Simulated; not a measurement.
# Monolayer NbTeS (1H type, a generated structure): relaxation and tunnelling images

The task: relax monolayer NbTeS (1H type, a generated structure) and compute the vacuum tail of its states by energy, as an STM tip samples it.

Program: an electronic-structure code. Level of theory: DFT PBE+D3(BJ), scalar-relativistic, plane waves, PAW. These are calculated values, not measurements.

## Step 1: The system as given

The structure is trigonal, space group P3m1 (No. 156). Conventional cell: a = 3.681 Å, b = 3.681 Å, c = 21.456 Å, α = 90.00°, β = 90.00°, γ = 120.00°. Around Nb (site symmetry 3m) lie 3 S at 2.74 Å and 3 Te at 2.74 Å. S (site symmetry 3m) is surrounded by 3 Nb at 2.74 Å. Around Te (site symmetry 3m) lie 3 Nb at 2.74 Å.

As a file:

```
CELL_PARAMETERS angstrom
3.68083 0.00000 0.00000
-1.84042 3.18769 0.00000
0.00000 0.00000 21.45565
ATOMIC_POSITIONS crystal
Nb 0.00000 0.00000 0.50000
S 0.33333 0.66667 0.58053
Te 0.33333 0.66667 0.41947
```

Free-standing sheet.

## Step 2: Relaxing the sheet and its cell in the plane

Contents of input.yaml:

```yaml
crystal:
  lattice:
    - [3.68083184, 0.0, 0.0]
    - [-1.84041592, 3.18769388, 0.0]
    - [0.0, 0.0, 21.4556453496]
  atoms:
    - { symbol: Nb, position: [0.0, 0.0, 0.5] }
    - { symbol: S, position: [0.33333333, 0.66666667, 0.5805299793] }
    - { symbol: Te, position: [0.33333333, 0.66666667, 0.4194700207] }
basis:
  ecutwfc: 420.0
  fft_grid_basis: typed
kpoints:
  mp_grid: { grid: [12, 12, 1] }
hamiltonian:
  xc: pbe
  dispersion: d3bj
  pseudopotentials: { kind: paw }
scf:
  occupations: { method: gaussian, width: 0.05 }
output:
  forces: true
  eigenvalues: true
  stress: true
efield:
  axis: 3
  dipole_correction: true
  ramp_width: 0.04
relax:
  adjacent_minimum: "off"
  f_tol: 0.02
  max_steps: 60
  cell: { fix: [c, alpha, beta], stress_tol: 0.05 }
```

The run is started by

```console
dft run input.yaml --threads 1 --pin off --max-ram 2211MiB --backend cpu --events-out ev --progress --plain --runs-dir out
```

The program printed (excerpt; [...] marks lines left out):

```text
Warning: RAYON_NUM_THREADS=1 ignored (pool sized by the plan → 1); use --threads N
[...]
Pseudopotentials: kind: paw
Pseudopotential: Nb, paw, valence charge 13, recommended cutoff 420 eV (normal), Nb.paw
Pseudopotential: S, paw, valence charge 6, recommended cutoff 420 eV (normal), S.paw
Pseudopotential: Te, paw, valence charge 16, recommended cutoff 420 eV (normal), Te.paw
Functional definition: PBE
[...]
Crystal: 3 atoms, lattice volume = 251.747 Å³
Basis set: ecut = 420 eV, 4943 PW (Γ), exchange–correlation on 50×50×288 points (8 copies of the dense FFT grid, shifted against one another)
Bands: 22, of which v1, the nominal top of the filled ones, is band 18 counted from 1 (17 counted from 0)
Symmetry: 6 space group operations
Space group: P3m1 (ITA 156), of the structure as read, at distance tolerance 6.3e-5 Å
k-points: 19 of 144 (time reversal used)
[...]
SCF iter   1: F=—  HF=-12436.639533 eV  |F-HF|=—  |Δ(HF+E_count)|=         —  Δρ=2.32e-3  dr2=3.89e-2  ethr=1.77e-3  p=-0.095 e·Å  D=-6.81e-2 V/Å  ΔV_dip=1.46 eV  dr2_dipole=4.62e-3  V_vac-E_F(+/−)=6.14/4.68 eV  ⟨swp⟩=9.3  Hψ=2404  notcnv=0
[...]
relax step   1: F+E_penalty+E_count = -12436.64475276 eV  Δ(F+E_penalty+E_count) = +0.000e0 eV  max|allowed force component| = 3.835e0 eV/Å  Δτ_max = 0.0000 Å  P = -2.242 GPa  Ω = 251.747 Å³  fix = [c, alpha, beta]  reactions: c -1.621 GPa  (7 SCF iters, dr2 threshold 1.00e-7 eV, accepted)
[...]
SCF converged after 7 iterations
Free energy (F): -12437.530691 eV
[...]
E sigma→0 (E₀):  -12437.526792 eV
Entropy (-TS):   -0.007797 eV (-2.599 meV/atom)
Fermi energy:    -0.397906 eV
Dipole field:    D = -0.031202 V/Å  (p = -0.038972 e·Å, saw-weighted, corrected)
Work function:   Φ+ = 5.5701 eV   Φ− = 4.9006 eV
Levels:          The Fermi level and band energies are counted from a zero that moves with the ramp; work functions are not
[...]
--- Forces (eV/Å), atoms counted from 1 ---
  atom   1  Nb     0.00000000    -0.00000000     0.00801580
  atom   2  S      0.00000000    -0.00000000     0.00970355
  atom   3  Te     0.00000000    -0.00000000    -0.01772040
[...]
--- Stress (GPa, compression-positive) ---
       -0.006958       0.000000       0.000000
        0.000000      -0.006958      -0.000000
       -0.000000      -0.000000       0.030233
  P = ⅓ Tr σ = 0.0054 GPa (0.054 kbar)
--- Band table (eV; the first three rows and the last of 19) ---
[... band rows left out ...]
[...]
--- Relaxed structure (5 steps of the walk, 5 accepted, 1 SCFs on fresh bases) ---
  F+E_penalty+E_count = -12437.53069081 eV   max|allowed force component| = 1.772e-2 eV/Å   (the final SCF, on the basis selected at the relaxed cell)
  cell:  # Å, volume = 226.0142 Å³
    - [3.4876410850639705, -5.388976761232846e-33, -3.196356981376565e-80]
    - [-1.7438205425319853, 3.0203857789477233, 1.5112740780802397e-80]
    - [-1.8631631323993662e-79, -5.849339134432963e-81, 21.4556453496]
  atoms:
    - { symbol: Nb, position: [-3.070903546310457e-17, -2.467162295326584e-17, 0.5084285901374798] }
    - { symbol: S, position: [0.33333333333333337, 0.6666666666666666, 0.5744950488080685] }
    - { symbol: Te, position: [0.33333333333333337, 0.6666666666666666, 0.41707636105445167] }
```

Wall time 2.1 min (1 thread of Arm Neoverse N1, shared host); peak memory 0.47 GiB.

Relaxation path:

```csv
step,E - E(step 1) (eV/cell),largest force component (eV/Å)
1,0.0000,3.8353
2,-0.7089,0.6185
3,-0.8698,0.7240
4,-0.8863,0.1109
5,-0.8868,0.0174
6,-0.8859,0.0177
```

Step 1 is the start. Step 6 repeats the geometry before it on a plane-wave basis chosen anew for that cell, so its energy need not be comparable with the rows above.


|  | before | after | change |
| --- | --- | --- | --- |
| a (Å) | 3.681 | 3.488 | -5.2 % |
| b (Å) | 3.681 | 3.488 | -5.2 % |
| γ (°) | 120.00 | 120.00 | -0.0 % |
| thickness between outer atoms (Å) | 3.456 | 3.378 | -2.3 % |

A dipole layer in the vacuum cancels the field that periodic copies would set up if the slab's two faces differ.

This gives work function 5.57 eV (top face), 4.90 eV (bottom face); dipole along +c -0.039 e·Å per cell.

## Step 3: The cell for the images

Clean surface before relaxation. Its planes from the bottom up:

| plane | atoms per cell | height over the lowest (Å) |
| --- | --- | --- |
| 1 | Te | 0.00 |
| 2 | Nb | 1.96 |
| 3 | S | 3.38 |

## Step 4: Relaxing the atoms

Contents of input.yaml:

```yaml
crystal:
  lattice:
    - [3.4876410851, 0.0, 0.0]
    - [-1.7438205425, 3.0203857789, 0.0]
    - [0.0, 0.0, 21.3775195358]
  atoms:
    - { symbol: Nb, position: [0.0, 0.0, 0.5126890896] }
    - { symbol: S, position: [0.3333333333, 0.6666666667, 0.5789969933] }
    - { symbol: Te, position: [0.3333333333, 0.6666666667, 0.4210030067] }
basis:
  ecutwfc: 420.0
  fft_grid_basis: typed
kpoints:
  mp_grid: { grid: [9, 9, 1] }
hamiltonian:
  xc: pbe
  dispersion: d3bj
  pseudopotentials: { kind: paw }
scf:
  occupations: { method: gaussian, width: 0.05 }
output:
  forces: true
  eigenvalues: true
efield:
  axis: 3
  dipole_correction: true
  ramp_width: 0.04
relax:
  adjacent_minimum: "off"
  f_tol: 0.04
  max_steps: 40
```

The run is started by

```console
dft run input.yaml --threads 1 --pin off --max-ram 2211MiB --backend cpu --events-out ev --progress --plain --runs-dir out
```

The program printed (excerpt; [...] marks lines left out):

```text
Warning: RAYON_NUM_THREADS=1 ignored (pool sized by the plan → 1); use --threads N
[...]
Pseudopotentials: kind: paw
Pseudopotential: Nb, paw, valence charge 13, recommended cutoff 420 eV (normal), Nb.paw
Pseudopotential: S, paw, valence charge 6, recommended cutoff 420 eV (normal), S.paw
Pseudopotential: Te, paw, valence charge 16, recommended cutoff 420 eV (normal), Te.paw
Functional definition: PBE
[...]
Crystal: 3 atoms, lattice volume = 225.191 Å³
Basis set: ecut = 420 eV, 4361 PW (Γ), exchange–correlation on 48×48×288 points (8 copies of the dense FFT grid, shifted against one another)
Bands: 22, of which v1, the nominal top of the filled ones, is band 18 counted from 1 (17 counted from 0)
Symmetry: 6 space group operations
Space group: P3m1 (ITA 156), of the structure as read, at distance tolerance 6.1e-5 Å
k-points: 12 of 81 (time reversal used)
[...]
Entropy (-TS):   -0.005263 eV (-1.754 meV/atom)
Fermi energy:    -0.356325 eV
Dipole field:    D = -0.030934 V/Å  (p = -0.038497 e·Å, saw-weighted, corrected)
Work function:   Φ+ = 5.5446 eV   Φ− = 4.8833 eV
Levels:          The Fermi level and band energies are counted from a zero that moves with the ramp; work functions are not
[...]
--- Forces (eV/Å), atoms counted from 1 ---
  atom   1  Nb    -0.00000000    -0.00000000    -0.01185020
  atom   2  S     -0.00000000    -0.00000000     0.00249661
  atom   3  Te    -0.00000000    -0.00000000     0.00936644
[...]
--- Band table (eV; the first three rows and the last of 12) ---
[... band rows left out ...]
[...]
--- Relaxed structure (2 steps of the walk, 2 accepted, 0 SCFs on fresh bases) ---
  F+E_penalty+E_count = -12437.53154765 eV   max|allowed force component| = 1.185e-2 eV/Å
  atoms:
    - { symbol: Nb, position: [-6.162975822039155e-33, -3.7007434155248937e-17, 0.5126890895999999] }
    - { symbol: S, position: [0.3333333333333333, 0.6666666666666665, 0.5789969932999999] }
    - { symbol: Te, position: [0.3333333333333333, 0.6666666666666665, 0.42100300669999996] }
```

Run time: 21 s. Hardware: 1 thread of Arm Neoverse N1, shared host; peak memory 0.41 GiB.

Relaxation path:

```
step  E - E(step 1) (eV/cell)  largest force component (eV/Å)
   1                   0.0000                          0.0108
   2                   0.0000                          0.0119
```

Step 1 is the start.

This gives work function 5.54 eV (top face), 4.88 eV (bottom face); dipole along +c -0.038 e·Å per cell.

(Continued in part 2 of 2.)
